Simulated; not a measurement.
# Y3Pd2: one candidate structure, part 2 of 2

Where does Y3Pd2 go from the start given, A-type sesquioxide type (P-3m1, No. 164)?

DFT PBE, scalar-relativistic, plane waves, PAW. Earlier steps stand in the parts before.

## Step 4: Relaxing cell and atoms

File input.yaml:

```yaml
crystal:
  lattice:
    - [4.9003269173, 0.0, 0.0]
    - [-2.4501634587, 4.2438075972, 0.0]
    - [0.0, 0.0, 6.0912221507]
  atoms:
    - { symbol: "Y", position: [0.0, 0.0, 0.0] }
    - { symbol: "Y", position: [0.3333333333, 0.6666666667, 0.6652076408] }
    - { symbol: "Y", position: [0.6666666667, 0.3333333333, 0.3347923592] }
    - { symbol: Pd, position: [0.3333333333, 0.6666666667, 0.170288103] }
    - { symbol: Pd, position: [0.6666666667, 0.3333333333, 0.829711897] }
basis:
  ecutwfc: 420
kpoints:
  mp_grid: { grid: [12, 12, 6] }
hamiltonian:
  xc: pbe
scf:
  occupations: { method: gaussian, width: 0.1 }
output:
  forces: true
  stress: true
  eigenvalues: true
relax:
  adjacent_minimum: "off"
  f_tol: 0.01
  max_steps: 80
  cell: { stress_tol: 0.05 }
```

On the command line:

```bash
> dft run input.yaml --threads 1 --pin off --max-ram 2560MiB --backend cpu --events-out ev --progress --plain --runs-dir out
```

Standard output:

```text
Warning: RAYON_NUM_THREADS=1 ignored (pool sized by the plan → 1); use --threads N
Engine: dft, aarch64-unknown-linux-gnu
Pseudopotentials: kind: paw
Pseudopotential: Y, paw, valence charge 11, recommended cutoff 420 eV (normal), Y.paw
Pseudopotential: Pd, paw, valence charge 18, recommended cutoff 420 eV (normal), Pd.paw
Functional definition: PBE
  parameter kappa = 0.804
  parameter beta = 0.06672455060314922
  exchange = pbe_x(kappa = kappa, mu = beta*pi^2/3)
  correlation = pbe_c(beta = beta)
Crystal: 5 atoms, lattice volume = 126.673 Å³
Basis set: ecut = 420 eV, 2463 PW (Γ), exchange–correlation on 72×72×90 points (8 copies of the dense FFT grid, shifted against one another)
Bands: 42, of which v1, the nominal top of the filled ones, is band 35 counted from 1 (34 counted from 0)
Symmetry: 12 space group operations
Space group: P-3m1 (ITA 164), of the structure as read, at distance tolerance 5.0e-5 Å
k-points: 100 of 864
Non-local potential: Y, projectors of the file, l = 0: 3, l = 1: 2, l = 2: 2, l = 3: 1
Non-local potential: Pd, projectors of the file, l = 0: 2, l = 1: 2, l = 2: 2, l = 3: 1
PAW form: soft (Blöchl's): semilocal exchange-correlation on the pseudo side does not see the compensation charge
PAW one-centre angular grid: Y, 590 points (default); XC on 64 Gauss nodes
PAW one-centre angular grid: Pd, 590 points (default); XC on 64 Gauss nodes
Initial density: superposition of atomic densities (neutral atoms: chi_scale 0, normalization atom), corrected by the library's trained network
Initial wavefunctions: pseudopotential atomic-orbital guess
Functional: x = pbe(κ = 0.804, μ = 0.2195149727645171), c = pbe(β = 0.06672455060314922)
SCF iter   1: F=—  HF=-25495.000502 eV  |F-HF|=—  |Δ(HF+E_count)|=         —  Δρ=2.42e-3  dr2=1.17e-2  ethr=1.77e-3  ⟨swp⟩=4.7  Hψ=14626  notcnv=0
preconditioner: auto → Kerker (q_TF=auto, 2.466 Å⁻¹)  [metal: Δε(μ)=0.022 eV  Ē_g=4.277 eV  σ=0.100 eV  W_gap=0.13  n_scr=22 (ndim 8)  ℏωp=17.8 eV  f_vac=0.000  D(μ)=2.99/eV (n_scr^D=22)]
SCF iter   2: F=—  HF=-25495.000089 eV  |F-HF|=—  |Δ(HF+E_count)|=   4.13e-4  Δρ=1.58e-3  dr2=3.40e-3  ethr=1.69e-5  ⟨swp⟩=1.7  Hψ=6170  notcnv=0
SCF iter   3: F=—  HF=-25494.999919 eV  |F-HF|=—  |Δ(HF+E_count)|=   1.70e-4  Δρ=1.03e-3  dr2=2.43e-3  ethr=4.93e-6  ⟨swp⟩=2.0  Hψ=5444  notcnv=0
SCF iter   4: F=—  HF=-25494.999609 eV  |F-HF|=—  |Δ(HF+E_count)|=   3.09e-4  Δρ=2.09e-4  dr2=7.53e-5  ethr=3.52e-6  ⟨swp⟩=2.0  Hψ=5315  notcnv=0
SCF iter   5: F=—  HF=-25494.999610 eV  |F-HF|=—  |Δ(HF+E_count)|=   2.82e-7  Δρ=6.07e-5  dr2=1.16e-5  ethr=1.09e-7  ⟨swp⟩=2.2  Hψ=5728  notcnv=0
SCF iter   6: F=—  HF=-25494.999608 eV  |F-HF|=—  |Δ(HF+E_count)|=   1.73e-6  Δρ=2.10e-5  dr2=1.19e-6  ethr=1.69e-8  ⟨swp⟩=2.0  Hψ=4584  notcnv=0
SCF iter   7: F=-25494.999608 eV  HF=-25494.999608 eV  |F-HF|=2.68e-9  |Δ(HF+E_count)|=   1.24e-7  Δρ=7.33e-6  dr2=9.15e-8  ethr=1.45e-10  ⟨swp⟩=7.1  Hψ=16995  notcnv=0
SCF 1 converged in 7 iterations: F = -25494.999608 eV  dr2 = 9.15e-8
relax step   1: F+E_penalty+E_count = -25494.99960771 eV  Δ(F+E_penalty+E_count) = +0.000e0 eV  max|allowed force component| = 3.964e-3 eV/Å  Δτ_max = 0.0000 Å  P = +0.099 GPa  Ω = 126.673 Å³  (7 SCF iters, dr2 threshold 1.00e-7 eV, accepted)
Crystal: 5 atoms, lattice volume = 127.022 Å³
Initial density: handed on by an earlier stage of this run
Initial wavefunctions: those handed on with the density
iter 1 solved again at ethr=2.46e-6 eV; its pass at ethr=3.10e-3 eV (dr2=1.69e-3 eV) is discarded
SCF iter   1: F=—  HF=-25495.000135 eV  |F-HF|=—  |Δ(HF+E_count)|=         —  Δρ=8.17e-4  dr2=1.87e-3  ethr=2.46e-6  ⟨swp⟩=2.0  Hψ=18554  notcnv=0
preconditioner: auto → Kerker (q_TF=auto, 2.464 Å⁻¹)  [metal: Δε(μ)=0.020 eV  Ē_g=4.253 eV  σ=0.100 eV  W_gap=0.11  n_scr=22 (ndim 8)  ℏωp=17.7 eV  f_vac=0.000  D(μ)=3.02/eV (n_scr^D=22)]
SCF iter   2: F=—  HF=-25494.999905 eV  |F-HF|=—  |Δ(HF+E_count)|=   2.30e-4  Δρ=4.44e-4  dr2=2.04e-4  ethr=2.46e-6  ⟨swp⟩=2.0  Hψ=5478  notcnv=0
SCF iter   3: F=—  HF=-25494.999871 eV  |F-HF|=—  |Δ(HF+E_count)|=   3.41e-5  Δρ=1.47e-4  dr2=6.44e-5  ethr=2.95e-7  ⟨swp⟩=2.0  Hψ=7201  notcnv=0
SCF iter   4: F=—  HF=-25494.999866 eV  |F-HF|=—  |Δ(HF+E_count)|=   4.83e-6  Δρ=4.65e-5  dr2=5.02e-6  ethr=9.34e-8  ⟨swp⟩=2.2  Hψ=4756  notcnv=0
SCF iter   5: F=—  HF=-25494.999865 eV  |F-HF|=—  |Δ(HF+E_count)|=   9.59e-7  Δρ=8.21e-6  dr2=2.64e-7  ethr=7.28e-9  ⟨swp⟩=2.0  Hψ=5655  notcnv=0
SCF iter   6: F=-25494.999865 eV  HF=-25494.999865 eV  |F-HF|=8.69e-9  |Δ(HF+E_count)|=   3.49e-8  Δρ=2.11e-6  dr2=1.66e-8  ethr=1.11e-10  ⟨swp⟩=4.2  Hψ=13384  notcnv=0
SCF 2 converged in 6 iterations: F = -25494.999865 eV  dr2 = 1.66e-8
relax step   2: F+E_penalty+E_count = -25494.99986482 eV  Δ(F+E_penalty+E_count) = -2.571e-4 eV  max|allowed force component| = 2.871e-3 eV/Å  Δτ_max = 0.0022 Å  P = -0.087 GPa  Ω = 127.022 Å³  energy of the carried Pulay correction = -3.973e-5 eV  (6 SCF iters, dr2 threshold 7.66e-8 eV, accepted)
Crystal: 5 atoms, lattice volume = 126.917 Å³
iter 1 solved again at ethr=2.43e-7 eV; its pass at ethr=3.10e-3 eV (dr2=1.67e-4 eV) is discarded
SCF iter   1: F=—  HF=-25495.000028 eV  |F-HF|=—  |Δ(HF+E_count)|=         —  Δρ=2.60e-4  dr2=1.61e-4  ethr=2.43e-7  ⟨swp⟩=2.0  Hψ=18572  notcnv=0
preconditioner: auto → Kerker (q_TF=auto, 2.465 Å⁻¹)  [metal: Δε(μ)=0.008 eV  Ē_g=4.241 eV  σ=0.100 eV  W_gap=0.05  n_scr=22 (ndim 8)  ℏωp=17.7 eV  f_vac=0.000  D(μ)=3.03/eV (n_scr^D=22)]
SCF iter   2: F=—  HF=-25495.000010 eV  |F-HF|=—  |Δ(HF+E_count)|=   1.78e-5  Δρ=9.85e-5  dr2=2.51e-5  ethr=2.33e-7  ⟨swp⟩=1.9  Hψ=4456  notcnv=0
SCF iter   3: F=—  HF=-25495.000009 eV  |F-HF|=—  |Δ(HF+E_count)|=   1.56e-6  Δρ=3.78e-5  dr2=4.37e-6  ethr=3.63e-8  ⟨swp⟩=1.5  Hψ=4334  notcnv=0
SCF iter   4: F=—  HF=-25495.000008 eV  |F-HF|=—  |Δ(HF+E_count)|=   6.87e-7  Δρ=1.23e-5  dr2=2.11e-7  ethr=6.34e-9  ⟨swp⟩=2.0  Hψ=5455  notcnv=0
iter 5 did not close the SCF: its close was put off for the readings that it lacked (scf_convergence_deferred on its scf_iter line)
SCF iter   5: F=-25495.000008 eV  HF=-25495.000008 eV  |F-HF|=1.59e-9  |Δ(HF+E_count)|=   3.38e-8  Δρ=2.98e-6  dr2=9.00e-9  ethr=3.06e-10  ⟨swp⟩=2.0  Hψ=7459  notcnv=0
SCF iter   6: F=-25495.000008 eV  HF=-25495.000008 eV  |F-HF|=2.69e-10  |Δ(HF+E_count)|=  2.00e-10  Δρ=6.43e-7  dr2=9.90e-10  ethr=1.30e-11  ⟨swp⟩=1.6  Hψ=12528  notcnv=0
SCF 3 converged in 6 iterations: F = -25495.000008 eV  dr2 = 9.90e-10
relax step   3: F+E_penalty+E_count = -25495.00000792 eV  Δ(F+E_penalty+E_count) = -1.431e-4 eV  max|allowed force component| = 3.028e-3 eV/Å  Δτ_max = 0.0003 Å  P = -0.029 GPa  Ω = 126.917 Å³  energy of the carried Pulay correction = -2.754e-5 eV  (6 SCF iters, dr2 threshold 7.02e-8 eV, accepted)
Crystal: 5 atoms, lattice volume = 126.841 Å³
iter 1 solved again at ethr=2.54e-7 eV; its pass at ethr=3.10e-3 eV (dr2=1.75e-4 eV) is discarded
SCF iter   1: F=—  HF=-25495.000066 eV  |F-HF|=—  |Δ(HF+E_count)|=         —  Δρ=2.52e-4  dr2=1.82e-4  ethr=2.54e-7  ⟨swp⟩=2.0  Hψ=18524  notcnv=0
preconditioner: auto → Kerker (q_TF=auto, 2.465 Å⁻¹)  [metal: Δε(μ)=0.008 eV  Ē_g=4.244 eV  σ=0.100 eV  W_gap=0.05  n_scr=22 (ndim 8)  ℏωp=17.8 eV  f_vac=0.000  D(μ)=3.02/eV (n_scr^D=22)]
SCF iter   2: F=—  HF=-25495.000044 eV  |F-HF|=—  |Δ(HF+E_count)|=   2.19e-5  Δρ=1.07e-4  dr2=3.50e-5  ethr=2.54e-7  ⟨swp⟩=1.5  Hψ=4283  notcnv=0
SCF iter   3: F=—  HF=-25495.000041 eV  |F-HF|=—  |Δ(HF+E_count)|=   3.41e-6  Δρ=3.66e-5  dr2=4.08e-6  ethr=5.08e-8  ⟨swp⟩=2.0  Hψ=5107  notcnv=0
SCF iter   4: F=—  HF=-25495.000041 eV  |F-HF|=—  |Δ(HF+E_count)|=   6.77e-8  Δρ=9.65e-6  dr2=1.72e-7  ethr=5.91e-9  ⟨swp⟩=2.0  Hψ=5310  notcnv=0
SCF iter   5: F=—  HF=-25495.000041 eV  |F-HF|=—  |Δ(HF+E_count)|=   3.12e-8  Δρ=2.84e-6  dr2=1.82e-8  ethr=2.49e-10  ⟨swp⟩=2.0  Hψ=7458  notcnv=0
SCF iter   6: F=-25495.000041 eV  HF=-25495.000041 eV  |F-HF|=1.05e-9  |Δ(HF+E_count)|=   1.84e-9  Δρ=8.11e-7  dr2=2.26e-9  ethr=1.30e-11  ⟨swp⟩=4.0  Hψ=12868  notcnv=0
SCF 4 converged in 6 iterations: F = -25495.000041 eV  dr2 = 2.26e-9
relax step   4: F+E_penalty+E_count = -25495.00004092 eV  Δ(F+E_penalty+E_count) = -3.300e-5 eV  max|allowed force component| = 7.918e-4 eV/Å  Δτ_max = 0.0010 Å  P = +0.008 GPa  Ω = 126.841 Å³  energy of the carried Pulay correction = -1.881e-5 eV  (6 SCF iters, dr2 threshold 9.00e-9 eV, accepted)
Initial wavefunctions: pseudopotential atomic-orbital guess (no wavefunctions were taken with the density)
iter 1 solved again at ethr=1.59e-8 eV; its pass at ethr=3.10e-3 eV (dr2=1.10e-5 eV) is discarded
SCF iter   1: F=—  HF=-25495.000056 eV  |F-HF|=—  |Δ(HF+E_count)|=         —  Δρ=1.95e-5  dr2=1.85e-8  ethr=1.59e-8  ⟨swp⟩=3.5  Hψ=27423  notcnv=0
preconditioner: auto → Kerker (q_TF=auto, 2.465 Å⁻¹)  [metal: Δε(μ)=0.008 eV  Ē_g=4.246 eV  σ=0.100 eV  W_gap=0.05  n_scr=22 (ndim 8)  ℏωp=17.8 eV  f_vac=0.000  D(μ)=3.02/eV (n_scr^D=22)]
SCF iter   2: F=—  HF=-25495.000063 eV  |F-HF|=—  |Δ(HF+E_count)|=   6.76e-6  Δρ=9.87e-6  dr2=4.88e-9  ethr=2.67e-11  ⟨swp⟩=2.1  Hψ=7463  notcnv=0
SCF iter   3: F=—  HF=-25495.000064 eV  |F-HF|=—  |Δ(HF+E_count)|=   8.25e-7  Δρ=3.91e-7  dr2=2.97e-10  ethr=7.08e-12  ⟨swp⟩=2.3  Hψ=6177  notcnv=0
SCF iter   4: F=—  HF=-25495.000064 eV  |F-HF|=—  |Δ(HF+E_count)|=  3.78e-10  Δρ=1.64e-7  dr2=9.01e-11  ethr=1.00e-12  ⟨swp⟩=1.0  Hψ=4200  notcnv=0
iter 5 did not close the SCF: its close was put off for the readings that it lacked (scf_convergence_deferred on its scf_iter line)
SCF iter   5: F=-25495.000064 eV  HF=-25495.000064 eV  |F-HF|=1.46e-11  |Δ(HF+E_count)|=  7.28e-12  Δρ=7.28e-8  dr2=8.76e-12  ethr=1.00e-12  ⟨swp⟩=1.0  Hψ=4200  notcnv=0
iter 6 did not close the SCF: its close was put off for the readings that it lacked (scf_convergence_deferred on its scf_iter line)
SCF iter   6: F=-25495.000064 eV  HF=-25495.000064 eV  |F-HF|=0.00e0  |Δ(HF+E_count)|=  7.28e-12  Δρ=1.49e-8  dr2=3.10e-13  ethr=1.00e-12  ⟨swp⟩=1.0  Hψ=4200  notcnv=0
iter 7 did not close the SCF: its close was put off for the readings that it lacked (scf_convergence_deferred on its scf_iter line)
SCF iter   7: F=-25495.000064 eV  HF=-25495.000064 eV  |F-HF|=3.64e-12  |Δ(HF+E_count)|=  3.64e-12  Δρ=4.20e-9  dr2=2.61e-14  ethr=1.00e-12  ⟨swp⟩=1.0  Hψ=4200  notcnv=0
iter 8 did not close the SCF: its close was put off for the readings that it lacked (scf_convergence_deferred on its scf_iter line)
SCF iter   8: F=-25495.000064 eV  HF=-25495.000064 eV  |F-HF|=7.28e-12  |Δ(HF+E_count)|=  3.64e-12  Δρ=1.32e-9  dr2=2.79e-15  ethr=1.00e-12  ⟨swp⟩=1.0  Hψ=4200  notcnv=0
SCF iter   9: F=-25495.000064 eV  HF=-25495.000064 eV  |F-HF|=7.28e-12  |Δ(HF+E_count)|=    0.00e0  Δρ=3.40e-10  dr2=2.53e-16  ethr=1.00e-12  ⟨swp⟩=1.0  Hψ=8821  notcnv=0
SCF 5 converged in 9 iterations: F = -25495.000064 eV  dr2 = 2.53e-16
relax step   5: F+E_penalty+E_count = -25495.00006350 eV  Δ(F+E_penalty+E_count) = -2.258e-5 eV  max|allowed force component| = 8.177e-4 eV/Å  Δτ_max = 0.0000 Å  P = +0.008 GPa  Ω = 126.841 Å³  stress off target by 8.96e-3 GPa  SCF on the basis re-selected at this cell (its energy is not comparable with the rows above)  (9 SCF iters)
basis re-selected at this cell: Δ(F+E_penalty+E_count) = -2.258e-5 eV, ΔP = -0.000 GPa vs the last step (what re-selecting the basis moved, of the pressure what is left beyond the Pulay correction that the steps carried, after the strain that the cell walked since its last selection, with what the two solves' SCF thresholds leave and, on support functions, any second-order correction that the steps lacked; it is no measure of the basis error at this ecutwfc). This SCF's stress stands 8.96e-3 GPa from its target on what of the cell is left free (relax.cell.stress_tol is 5.00e-2 GPa) and its largest allowed force component is 8.18e-4 eV/Å (relax.f_tol is 1.00e-2 eV/Å): within both
SCF converged after 9 iterations
Free energy (F): -25495.000064 eV
Harris-Foulkes:  -25495.000064 eV  (|F-HF|=7.28e-12)
Internal energy: -25494.984956 eV  (E = F + TS)
E sigma→0 (E₀):  -25494.992510 eV
Entropy (-TS):   -0.015108 eV (-3.022 meV/atom)
Fermi energy:    12.212322 eV
--- Per-component energies (eV) ---
  E_band       = -864.044035
  E_kinetic    = 1943.810524
  E_local      = -7527.325634  (includes V_loc(G=0)·N_el)
  E_nonlocal   = 579.422728
  E_hartree    = 2990.797190
  E_xc         = -859.290903
  E_vxc        = -1022.845631  (∫ρ·V_xc dr)
  E_paw        = -15975.537338  (= ΣΔE_a)
  E_vpaw       = -818.700814  (= ΣTr[D̂ρ^β])
  E_aug_tail   = 0.000413  (compensation charges beyond the density's cutoff)
  E_ewald      = -6646.861935
  E_smearing   = -0.015108  (= −TS)
  E_closure    = 0.000000  (closes the sum)
  Σ components = -25495.000064   (vs F -25495.000064, Δ=0.00e0)
--- Forces (eV/Å), atoms counted from 1 ---
  atom   1  Y      0.00000000     0.00000000     0.00000000
  atom   2  Y      0.00000000     0.00000000     0.00081771
  atom   3  Y     -0.00000000    -0.00000000    -0.00081771
  atom   4  Pd     0.00000000    -0.00000000    -0.00035310
  atom   5  Pd    -0.00000000     0.00000000     0.00035310
  max |Σ_I F_I| component: 9.25e-18 eV/Å
--- Stress (GPa, compression-positive) ---
        0.008964       0.000000       0.000000
        0.000000       0.008964       0.000000
        0.000000       0.000000       0.006914
  P = ⅓ Tr σ = 0.0083 GPa (0.083 kbar)
--- Band table (eV; the first three rows and the last of 100) ---
  k-point 0: bands = ["-72.7466", "-72.7459", "-38.4650", "-38.4650", "-38.4600", "-38.4600", "-38.4533", "-38.4476", "-30.8472", "-30.7900", "-30.7291", "-10.9102", "-10.9102", "-10.8928", "-10.8846", "-10.8572", "-10.8572", "-10.6435", "-10.6347", "-10.6347", "6.4892", "8.1418", "8.1418", "8.3689", "8.6870", "8.6870", "8.9279", "9.0106", "9.0106", "9.2783", "9.2783", "10.0233", "10.5678", "11.7767", "11.7767", "12.8719", "12.8719", "13.1205", "13.1205", "15.2117", "15.2117", "15.3397"]
  k-point 1: bands = ["-72.7466", "-72.7459", "-38.4650", "-38.4650", "-38.4600", "-38.4600", "-38.4532", "-38.4477", "-30.8450", "-30.7934", "-30.7276", "-10.9299", "-10.9299", "-10.9248", "-10.8446", "-10.8289", "-10.8289", "-10.6570", "-10.6435", "-10.6435", "6.6362", "8.1800", "8.1800", "8.4373", "8.7057", "8.7057", "8.9682", "9.0065", "9.0065", "9.2732", "9.2732", "9.6523", "10.8102", "11.5759", "11.5759", "12.8373", "12.8373", "13.3549", "13.3549", "14.7679", "14.7679", "14.8728"]
  k-point 2: bands = ["-72.7466", "-72.7459", "-38.4650", "-38.4650", "-38.4600", "-38.4600", "-38.4532", "-38.4480", "-30.8396", "-30.8010", "-30.7248", "-10.9518", "-10.9518", "-10.9489", "-10.7950", "-10.7841", "-10.7841", "-10.6931", "-10.6667", "-10.6667", "7.0253", "8.2626", "8.2626", "8.4649", "8.7457", "8.7457", "8.9673", "8.9965", "8.9965", "9.2611", "9.2611", "9.2757", "11.0369", "11.2669", "11.2669", "12.8060", "12.8060", "13.5356", "13.5356", "14.4478", "14.7298", "14.7298"]
  k-point 99: bands = ["-72.7463", "-72.7463", "-38.4663", "-38.4638", "-38.4638", "-38.4593", "-38.4495", "-38.4495", "-30.8122", "-30.8122", "-30.7377", "-11.0412", "-11.0247", "-11.0247", "-10.7339", "-10.7168", "-10.7168", "-10.7147", "-10.6584", "-10.6584", "8.3696", "8.5082", "8.5082", "8.6026", "8.7065", "8.7065", "8.8941", "8.9333", "8.9333", "9.1429", "10.2735", "10.2735", "10.8444", "10.8444", "11.0086", "12.2181", "13.1068", "13.2511", "13.2511", "13.3759", "13.3759", "13.9596"]
--- Relaxed structure (4 steps of the walk, 4 accepted, 1 SCFs on fresh bases) ---
  F+E_penalty+E_count = -25495.00006350 eV   max|allowed force component| = 8.177e-4 eV/Å   (the final SCF, on the basis selected at the relaxed cell)
  cell:  # Å, volume = 126.8411 Å³
    - [4.912822426470977, 2.894113670283488e-11, -1.0998104423342634e-19]
    - [-2.4564112132605525, 4.254629025591303, -1.0998104423118867e-19]
    - [-1.3670903678329337e-19, -2.367869975624789e-19, 6.0683017443099585]
  atoms:
    - { symbol: Y, position: [4.219526526352515e-35, 4.112754813012707e-35, -1.844390347997372e-35] }
    - { symbol: Y, position: [0.33333333333333337, 0.6666666666666665, 0.6654589623842726] }
    - { symbol: Y, position: [0.6666666666666666, 0.3333333333333333, 0.33454103761572745] }
    - { symbol: Pd, position: [0.33333333333333337, 0.6666666666666665, 0.17010363389215266] }
    - { symbol: Pd, position: [0.6666666666666666, 0.3333333333333333, 0.8298963661078473] }
```

It took 2.1 min on 1 thread of Arm Neoverse V2, shared host; peak memory 0.64 GiB.

Relaxation path:

| step | E - E(step 1) (eV/cell) | largest force component (eV/Å) | pressure (GPa) | volume (Å³) |
| --- | --- | --- | --- | --- |
| 1 | 0.0000 | 0.0040 | 0.10 | 126.67 |
| 2 | -0.0003 | 0.0029 | -0.09 | 127.02 |
| 3 | -0.0004 | 0.0030 | -0.03 | 126.92 |
| 4 | -0.0004 | 0.0008 | 0.01 | 126.84 |
| 5 | -0.0005 | 0.0008 | 0.01 | 126.84 |

Step 1 is the start. Step 5 repeats the geometry before it on a plane-wave basis chosen anew for that cell, so its energy need not be comparable with the rows above.

|  | before | after | change |
| --- | --- | --- | --- |
| a (Å) | 4.900 | 4.913 | +0.3 % |
| b (Å) | 4.900 | 4.913 | +0.3 % |
| c (Å) | 6.091 | 6.068 | -0.4 % |
| volume (Å³/atom) | 25.33 | 25.37 | +0.1 % |
| shortest distance (Å) | 3.001 | 3.006 | +0.2 % |
| space group (0.01 Å) | P-3m1 | P-3m1 | same |

The run keeps the 12 symmetry operations of the start, so it could not have lowered the symmetry.

## Step 5: Results

What follows sums up all 2 parts. Changes of volume or cell count from the first structure of part 1.

Formation energies count from the elements, computed with the same settings in runs not shown here.

| quantity | value |
| --- | --- |
| cell | a = 4.913 Å, b = 4.913 Å, c = 6.068 Å, α = 90.00°, β = 90.00°, γ = 120.00° |
| space group | P-3m1 (No. 164) |
| volume | 25.37 Å³/atom |
| gap on the mesh | none (metal) |
| formation energy from the elements | -0.656 eV/atom |

The space group stayed P-3m1, and from the first guess the volume went from 24.32 to 25.37 Å³/atom. With -0.66 eV/atom it lies under the elements, which doesn't yet make it stable against other compounds of them.
